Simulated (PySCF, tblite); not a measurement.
# C6H7BrN2O: geometry, infrared bands and NMR shifts

Wanted: the infrared bands and NMR shifts of C6H7BrN2O (`CC(=O)c1cn(C)nc1Br`), by calculation.

Programs: tblite 0.8.0 and PySCF 2.14.0, with density-fitted response routines of our own. Each step states its level of theory. These are calculated values for one molecule in the gas phase, unless marked as measured. Atoms count from 0, in the outputs and in this text.

### 1 The molecule as given

17 atoms, charge 0, multiplicity 1; geometry from: force field or distance geometry start.

Bonds of the start (Å): C0–C1 1.50, C1–O2 1.22, C1–C3 1.46, C3–C4 1.38, C4–N5 1.35, N5–C6 1.45, N5–N7 1.33, N7–C8 1.34, C8–Br9 1.89, C8–C3 1.43, C0–H10 1.09, C0–H11 1.09, C0–H12 1.11, C4–H13 1.09, C6–H14 1.09, C6–H15 1.09, C6–H16 1.09.

### 2 Geometry optimisation with GFN2-xTB

What the job is given:

```
{"job": {"kind": "relax", "xc": "GFN2-xTB", "basis": "xTB"}, "charge": 0, "multiplicity": 1}
C     -3.023600     0.018800    -0.067400
C     -1.746200     0.798300    -0.100200
O     -1.772800     2.014600    -0.231800
C     -0.460200     0.120100     0.046000
C      0.755900     0.779600     0.046300
N      1.724500    -0.155800     0.195100
C      3.155100     0.069800     0.241100
N      1.254500    -1.395600     0.322500
C     -0.070000    -1.241400     0.232800
Br    -1.210100    -2.741700     0.353300
H     -3.158200    -0.482300     0.894000
H     -3.067400    -0.692400    -0.893500
H     -3.875400     0.716700    -0.180100
H      0.988100     1.833200    -0.074900
H      3.522800    -0.275800     1.212700
H      3.357700     1.134900     0.143200
H      3.618300    -0.488900    -0.569100
```

The run is started by

```bash
$ OMP_NUM_THREADS=1 python probes_run.py task.json out
```

One launch serves the whole session: the jobs run in the order shown.

Log:

```text
step      E/eV     max force
  0    -827.17851    1.716
  1    -827.23648    0.952
  2    -827.25159    0.466
  3    -827.25948    0.232
  4    -827.26670    0.230
  5    -827.27032    0.196
  6    -827.27227    0.127
  7    -827.27385    0.077
  8    -827.27495    0.077
  9    -827.27601    0.077
 10    -827.27700    0.078
 11    -827.27794    0.080
 12    -827.27877    0.099
 13    -827.27950    0.087
 14    -827.28007    0.064
 15    -827.28043    0.043
 16    -827.28065    0.053
 17    -827.28088    0.054
 18    -827.28114    0.039
 19    -827.28138    0.036
 20    -827.28156    0.035
 21    -827.28168    0.033
 22    -827.28182    0.034
 23    -827.28197    0.030
 24    -827.28215    0.030
 25    -827.28230    0.030
 26    -827.28240    0.019
 27    -827.28247    0.017
 28    -827.28250    0.013
 29    -827.28253    0.012
 30    -827.28256    0.011
 31    -827.28257    0.009
```

Step by step:

| step | energy from step 0 (eV) | largest force (eV/Å) |
| --- | --- | --- |
| 0 | 0.0000 | 1.7164 |
| 1 | -0.0580 | 0.9521 |
| 2 | -0.0731 | 0.4661 |
| 3 | -0.0810 | 0.2322 |
| 4 | -0.0882 | 0.2302 |
| 5 | -0.0918 | 0.1962 |
| 6 | -0.0938 | 0.1269 |
| 7 | -0.0953 | 0.0770 |
| 8 | -0.0964 | 0.0766 |
| 9 | -0.0975 | 0.0768 |
| 10 | -0.0985 | 0.0777 |
| 11 | -0.0994 | 0.0801 |
| 12 | -0.1003 | 0.0994 |
| 13 | -0.1010 | 0.0871 |
| 14 | -0.1016 | 0.0641 |
| 15 | -0.1019 | 0.0429 |
| 16 | -0.1021 | 0.0525 |
| 17 | -0.1024 | 0.0541 |
| 18 | -0.1026 | 0.0393 |
| 19 | -0.1029 | 0.0356 |
| 20 | -0.1031 | 0.0353 |
| 21 | -0.1032 | 0.0328 |
| 22 | -0.1033 | 0.0341 |
| 23 | -0.1035 | 0.0297 |
| 24 | -0.1036 | 0.0298 |
| 25 | -0.1038 | 0.0299 |
| 26 | -0.1039 | 0.0192 |
| 27 | -0.1040 | 0.0170 |
| 28 | -0.1040 | 0.0133 |
| 29 | -0.1040 | 0.0120 |
| 30 | -0.1041 | 0.0112 |
| 31 | -0.1041 | 0.0086 |

Close pairs (by a distance rule), those that changed most:

| bond | before (Å) | after (Å) | change (Å) |
| --- | --- | --- | --- |
| C0–H12 | 1.107 | 1.087 | -0.020 |
| C4–N5 | 1.355 | 1.335 | -0.019 |
| N7–C8 | 1.336 | 1.317 | -0.019 |
| C8–Br9 | 1.888 | 1.869 | -0.019 |
| C4–H13 | 1.086 | 1.071 | -0.015 |
| N5–C6 | 1.449 | 1.434 | -0.015 |
| C3–C8 | 1.429 | 1.416 | -0.013 |
| C1–O2 | 1.224 | 1.212 | -0.011 |

The end geometry stands in the next job.

### 3 Infrared spectrum with GFN2-xTB

What the job is given:

```
{"job": {"kind": "ir", "xc": "GFN2-xTB", "basis": "xTB"}, "charge": 0, "multiplicity": 1}
C     -3.005877     0.015987    -0.063449
C     -1.756888     0.850158    -0.098812
O     -1.778370     2.053773    -0.241900
C     -0.474411     0.148606     0.049178
C      0.761442     0.790429     0.037936
N      1.710187    -0.135989     0.196103
C      3.131424     0.050329     0.248972
N      1.190898    -1.355733     0.312577
C     -0.115463    -1.209341     0.227678
Br    -1.187812    -2.735692     0.350994
H     -3.075518    -0.517618     0.882230
H     -2.989536    -0.719919    -0.864773
H     -3.871877     0.662036    -0.181092
H      0.971464     1.834353    -0.073749
H      3.517444    -0.312907     1.202423
H      3.357395     1.108253     0.138475
H      3.608502    -0.514695    -0.552863
```

Log:

```text
mode    cm-1     km/mol
  1     -48.7      0.02
  2      34.6      7.97
  3     132.7      0.33
  4     142.8      2.53
  5     174.2      4.08
  6     184.1      3.99
  7     218.2      1.25
  8     282.3      2.90
  9     290.0      2.34
 10     367.4      3.38
 11     381.5      5.26
 12     535.0      0.02
 13     543.9      0.63
 14     607.8      0.00
 15     614.6     15.33
 16     655.9     10.46
 17     741.7      7.43
 18     804.6      8.12
 19     976.2     13.98
 20     986.6     18.17
 21    1019.9      8.14
 22    1036.8     24.16
 23    1050.9     28.22
 24    1099.7      0.42
 25    1103.1     12.48
 26    1205.8    123.76
 27    1329.4      1.63
 28    1350.7     46.95
 29    1369.2     34.05
 30    1397.1      3.46
 31    1413.6      4.62
 32    1435.2     11.33
 33    1449.2      1.19
 34    1452.5     85.20
 35    1457.7     19.13
 36    1480.1     49.57
 37    1512.1    212.56
 38    1718.5    363.74
 39    2998.7      4.27
 40    3013.7      9.44
 41    3024.8      7.60
 42    3031.6     15.38
 43    3048.3      5.89
 44    3057.0     15.66
 45    3187.5      0.29
```

The strongest bands and the atoms that carry them (share of the mass-weighted mode):

| cm⁻¹ | km/mol | atoms |
| --- | --- | --- |
| 1051 | 28.2 | H15 25 %, H13 25 %, C6 13 % |
| 1206 | 123.8 | C1 45 %, C8 12 %, C4 11 % |
| 1351 | 47.0 | C3 49 %, C8 25 %, C4 15 % |
| 1369 | 34.0 | H11 29 %, H10 29 %, H12 20 %, C0 19 % |
| 1452 | 85.2 | H11 20 %, H10 20 %, H16 13 %, H14 13 % |
| 1480 | 49.6 | C3 20 %, N5 20 %, H14 18 %, H16 18 % |
| 1512 | 212.6 | C4 34 %, N5 23 %, C3 19 %, C8 13 % |
| 1718 | 363.7 | C1 61 %, O2 37 % |

### 4 NMR shieldings: PBE0/pcSseg-1

Settings changed since step 3:

```diff
@@ -1,2 +1,2 @@
-{"job": {"kind": "ir", "xc": "GFN2-xTB", "basis": "xTB"}, "charge": 0, "multiplicity": 1}
+{"job": {"kind": "nmr", "xc": "PBE0", "basis": "pcSseg-1"}, "charge": 0, "multiplicity": 1}
 C     -3.005877     0.015987    -0.063449
```

Level: GIAO PBE0/pcSseg-1 NMR shielding, non-relativistic, gas phase.

Log:

```text
coarse grid: 71136 points
cycle   1  E = -2990.4530468872  dE =  7.834e-01  |g| = 1.107e+00  |ddm| = 4.270e+00
cycle   2  E = -2989.9840774803  dE =  4.690e-01  |g| = 1.788e+00  |ddm| = 3.721e+00
cycle   3  E = -2990.5929997408  dE = -6.089e-01  |g| = 3.907e-01  |ddm| = 3.168e+00
cycle   4  E = -2990.6181012083  dE = -2.510e-02  |g| = 1.267e-01  |ddm| = 4.221e-01
cycle   5  E = -2990.6206001728  dE = -2.499e-03  |g| = 5.760e-02  |ddm| = 1.346e-01
cycle   6  E = -2990.6212578100  dE = -6.576e-04  |g| = 1.473e-02  |ddm| = 5.156e-02
cycle   7  E = -2990.6213017564  dE = -4.395e-05  |g| = 5.265e-03  |ddm| = 1.653e-02
cycle   8  E = -2990.6213069561  dE = -5.200e-06  |g| = 1.594e-03  |ddm| = 5.460e-03
final grid: 151120 points
cycle   9  E = -2990.6214126616  dE =  1.134e-06  |g| = 2.912e-03  |ddm| = 5.553e-03
cycle  10  E = -2990.6214078476  dE =  4.814e-06  |g| = 5.699e-03  |ddm| = 8.749e-03
cycle  11  E = -2990.6214143933  dE = -6.546e-06  |g| = 4.585e-04  |ddm| = 5.896e-03
cycle  12  E = -2990.6214144362  dE = -4.290e-08  |g| = 6.841e-05  |ddm| = 4.212e-04
cycle  13  E = -2990.6214144372  dE = -1.009e-09  |g| = 1.577e-05  |ddm| = 6.813e-05
cycle  14  E = -2990.6214144373  dE = -5.093e-11  |g| = 6.097e-06  |ddm| = 2.049e-05
converged SCF energy = -2990.6214144373

GIAO shielding tensors (ppm)
atom      isotropic    diamagn.    paramagn.     s11        s22        s33       span
  0 C      153.513     253.133     -99.620    141.100    141.336    178.103     37.003
  1 C       -7.821     239.798    -247.619   -100.115    -25.876    102.527    202.642
  2 O     -291.236     401.233    -692.469   -832.873   -367.560    326.726   1159.599
  3 C       56.671     266.172    -209.501      8.970     35.371    125.674    116.704
  4 C       45.482     252.475    -206.993    -22.883     33.739    125.591    148.473
  5 N       37.469     336.973    -299.504    -89.478     62.204    139.682    229.160
  6 C      146.565     242.403     -95.839    124.582    128.327    186.784     62.202
  7 N      -78.983     324.609    -403.592   -277.572    -86.740    127.363    404.935
  8 C       39.451     245.596    -206.144    -32.468     60.523     90.300    122.768
  9 Br    2101.703    3122.725   -1021.021   1567.379   1932.077   2805.654   1238.276
 10 H       28.824      29.690      -0.866     24.098     30.652     31.720      7.622
 11 H       28.829      29.817      -0.988     24.115     30.674     31.698      7.582
 12 H       29.447      27.234       2.213     25.577     27.721     35.043      9.466
 13 H       23.831      34.328     -10.497     20.347     24.532     26.614      6.268
 14 H       27.610      27.352       0.258     23.315     25.871     33.645     10.330
 15 H       28.126      28.327      -0.200     23.308     27.502     33.569     10.261
 16 H       27.613      27.538       0.075     23.326     25.862     33.651     10.325
```

It took 60 s on 1 thread of Arm Neoverse V1, shared host; peak memory 1.1 GiB.

The references, computed at this level on geometries of the same kind, shield at (ppm): 1H TMS 31.72, 13C TMS 186.9, 15N NH3 267.7, 17O H2O 336.1, 79Br HBr 2622. Their shielding less the atom's gives the shift. The references are single molecules in the gas phase, so shifts against H2O, NH3, PH3, H3PO4 or CFCl3 are not on the usual liquid scales and can be off by tens of ppm. Atoms listed in one row are averaged.

| atoms | environment | σ (ppm) | δ (ppm) | δ scaled to CDCl3 |
| --- | --- | --- | --- | --- |
| C1 | ketone carbonyl carbon | -7.8 | 194.7 | 188.2 |
| C8 | aromatic carbon bearing bromine | 39.5 | 147.5 | 127.2 |
| C4 | aromatic CH next to a ring nitrogen | 45.5 | 141.4 | 136.1 |
| C3 | substituted aromatic carbon | 56.7 | 130.3 | 125.2 |
| C6 | methyl carbon bonded to N | 146.6 | 40.4 | 37.5 |
| C0 | methyl carbon α to a carbonyl | 153.5 | 33.4 | 30.7 |
| H13 | hydrogen on an aromatic CH next to a ring nitrogen | 23.83 | 7.89 | 7.54 |
| H14, H15, H16 | hydrogen on a methyl carbon bonded to N | 27.78 | 3.93 | 3.81 |
| H10, H11, H12 | hydrogen on a methyl carbon α to a carbonyl | 29.03 | 2.68 | 2.64 |
| O2 | ketone oxygen | -291.2 | 627.3 | – |
| N7 | pyridine-type nitrogen of an azole | -79.0 | 346.7 | – |
| N5 | pyrrole-type ring nitrogen | 37.5 | 230.3 | – |
| Br9 | bromine bonded to C | 2102 | 520 | – |

The scaled column applies a straight-line fit of computed shieldings to shifts measured in CDCl3, with any fitted terms for Cl, Br or S neighbours (root-mean-square error 0.16 ppm for H, 1.9 ppm for C).

Charges from the same density, by scheme (e):

| atoms | Mulliken | IAO | Hirshfeld | ESP fit |
| --- | --- | --- | --- | --- |
| C0 | -0.25 | -0.48 | -0.14 | -0.39 |
| C1 | 0.27 | 0.38 | 0.15 | 0.57 |
| O2 | -0.38 | -0.44 | -0.25 | -0.50 |
| C3 | -0.45 | -0.16 | -0.07 | -0.02 |
| C4 | 0.41 | -0.06 | 0.00 | -0.44 |
| N5 | -0.45 | 0.07 | 0.06 | 0.69 |
| C6 | -0.01 | -0.31 | -0.05 | -0.61 |
| N7 | -0.25 | -0.26 | -0.16 | -0.51 |
| C8 | 0.25 | 0.00 | 0.02 | 0.04 |
| Br9 | -0.09 | 0.06 | 0.03 | 0.02 |

Mayer bond orders: C0–C1 1.05, C1–O2 1.98, C1–C3 0.94, C3–C4 1.39, C4–N5 1.16, N5–C6 0.91, N5–N7 1.18, N7–C8 1.50, C8–Br9 1.08, C8–C3 1.16.

Ring of atoms C3, C4, N5, N7, C8: NICS(0) -11.9, NICS(1) -10.7, NICS(1)zz -24.8 ppm (means of both faces).

The fields below are evaluated on a grid from the run's orbitals.

Frontier orbitals at PBE0/pcSseg-1, with the share of their density that lies nearest to each atom:

| orbital | energy (eV) | lies on |
| --- | --- | --- |
| HOMO | -7.33 | O2 67 %; C0, C3 about 8 % each |
| LUMO | -1.12 | C1 29 %; O2 21 %; C4 16 % |

ELF in a plane through or near 13 of the atoms.

Values, 10 rows by 14 columns:
```
0.00 0.00 0.00 0.00 0.00 0.00 0.00 0.00 0.00 0.00 0.00 0.00 0.00 0.00
0.00 0.00 0.00 0.00 0.00 0.00 0.12 0.66 0.59 0.14 0.01 0.00 0.00 0.00
0.00 0.00 0.00 0.00 0.00 0.14 0.07 0.85 0.50 0.76 0.25 0.00 0.00 0.00
0.00 0.00 0.00 0.01 0.15 0.96 0.51 0.74 0.45 0.82 0.03 0.00 0.00 0.00
0.00 0.00 0.06 0.60 0.27 0.80 0.56 0.55 0.20 0.10 0.66 0.11 0.01 0.00
0.00 0.00 0.05 0.32 0.43 0.48 0.49 0.22 0.89 0.86 0.34 0.96 0.41 0.00
0.00 0.00 0.43 1.00 0.78 0.57 0.87 0.14 0.54 0.68 0.10 0.99 0.30 0.00
0.00 0.00 0.00 0.11 0.00 0.86 0.93 0.04 0.90 0.90 0.49 0.00 0.00 0.00
0.00 0.00 0.00 0.00 0.00 0.00 0.00 0.00 0.14 0.15 0.01 0.00 0.00 0.00
0.00 0.00 0.00 0.00 0.00 0.00 0.00 0.00 0.00 0.00 0.00 0.00 0.00 0.00
```
The map spans 12.9 Å across and 10.7 Å up, centred on the molecule. Atoms in the plane (x, y in Å): C0 (3.0, 0.0), C1 (1.8, -0.9), O2 (1.8, -2.1), C3 (0.5, -0.2), C4 (-0.8, -0.8), N5 (-1.7, 0.2), C6 (-3.1, 0.0), N7 (-1.2, 1.4), C8 (0.1, 1.2), Br9 (1.2, 2.7), H12 (3.9, -0.7), H13 (-1.0, -1.8), H15 (-3.4, -1.1).

log10 of the density (e/Å³) in the same plane.

Values, 10 rows by 14 columns:
```
-4.0 -4.0 -4.0 -4.0 -4.0 -4.0 -4.0 -3.3 -3.0 -3.5 -4.0 -4.0 -4.0 -4.0
-4.0 -4.0 -4.0 -4.0 -4.0 -4.0 -2.3 -1.3 -1.0 -1.6 -2.7 -4.0 -4.0 -4.0
-4.0 -4.0 -4.0 -4.0 -3.0 -2.0 -1.5 -0.3  1.1 -0.3 -1.8 -3.7 -4.0 -4.0
-4.0 -4.0 -3.0 -2.3 -1.6 -0.1 -0.1 -0.1  0.1 -0.5 -1.7 -2.7 -3.7 -4.0
-4.0 -3.1 -1.7 -0.4 -0.5  0.3  0.1  0.4 -0.7 -1.0 -0.2 -1.3 -2.5 -4.0
-4.0 -3.0 -1.5  0.1  0.2  0.6  0.1  0.7  0.1  0.1  1.5 -0.3 -1.8 -3.7
-4.0 -3.5 -1.9 -0.3 -0.8 -0.6  0.2 -0.7  0.0  0.3 -0.9 -1.0 -2.2 -4.0
-4.0 -4.0 -3.3 -2.5 -2.5 -1.5 -1.1 -1.6  0.1  0.3 -1.3 -3.0 -3.8 -4.0
-4.0 -4.0 -4.0 -4.0 -4.0 -3.3 -3.1 -2.9 -1.8 -1.7 -2.7 -4.0 -4.0 -4.0
-4.0 -4.0 -4.0 -4.0 -4.0 -4.0 -4.0 -4.0 -4.0 -4.0 -4.0 -4.0 -4.0 -4.0
```
The map spans 12.9 Å across and 10.7 Å up, centred on the molecule. Atoms in the plane (x, y in Å): C0 (3.0, 0.0), C1 (1.8, -0.9), O2 (1.8, -2.1), C3 (0.5, -0.2), C4 (-0.8, -0.8), N5 (-1.7, 0.2), C6 (-3.1, 0.0), N7 (-1.2, 1.4), C8 (0.1, 1.2), Br9 (1.2, 2.7), H12 (3.9, -0.7), H13 (-1.0, -1.8), H15 (-3.4, -1.1).

On the surface of density 0.002 e/bohr³ the electrostatic potential runs from -1.69 V near O2 to 1.59 V near H15.

### 5 What came out

| quantity | value |
| --- | --- |
| strongest single infrared mode (GFN2-xTB) | 1718 cm⁻¹, 364 km/mol |
| zero-point energy (GFN2-xTB) | 77.1 kcal/mol |
| 13C shifts against TMS (PBE0/pcSseg-1) | 194.7, 147.5, 141.4, 130.3, 40.4, 33.4 ppm |
| 1H shifts against TMS (PBE0/pcSseg-1, means over atoms taken as alike) | 7.89, 3.93, 2.68 ppm |
| 17O shifts against H2O (PBE0/pcSseg-1) | 627.3 ppm |
| 15N shifts against NH3 (PBE0/pcSseg-1) | 346.7, 230.3 ppm |
| 79Br shifts against HBr (PBE0/pcSseg-1) | 520 ppm |
| surface potential, least and greatest | -1.69 V and 1.59 V |

What this shows: Over 31 steps the energy fell by 0.104 eV; of the close pairs, C0–H12 changed most, 1.107 to 1.087 Å. The lowest mode is imaginary (49i cm⁻¹), so the xTB geometry is not a minimum. The strongest single mode, at 1718 cm⁻¹, moves mainly C1 and O2. Unscaled tight-binding wavenumbers are off by several per cent, some by more. Its intensities can rank the bands wrongly. C8 stands next to heavy halogen, whose spin-orbit shielding this run leaves out, so the computed shift lies too far downfield, most of all for carbon beside Br or I. The most deshielded carbon is C1 (ketone carbonyl carbon), at 194.7 ppm: low-lying n→π* states of the double bond to the heteroatom give a large paramagnetic term (-248 ppm). At PBE0/pcSseg-1: The widest tensor belongs to Br9: span 1238 ppm, with a paramagnetic part of -1021 ppm. NICS(1)zz of -25 ppm above the planar ring from C3 marks a diatropic (aromatic) ring current. By nearest atom (PBE0/pcSseg-1), the HOMO sits on O2 67 %; C0, C3 about 8 % each and the LUMO on C1 29 %; O2 21 %. Spin-orbit coupling is left out, which matters for shieldings and couplings at and beside the heavy atoms.
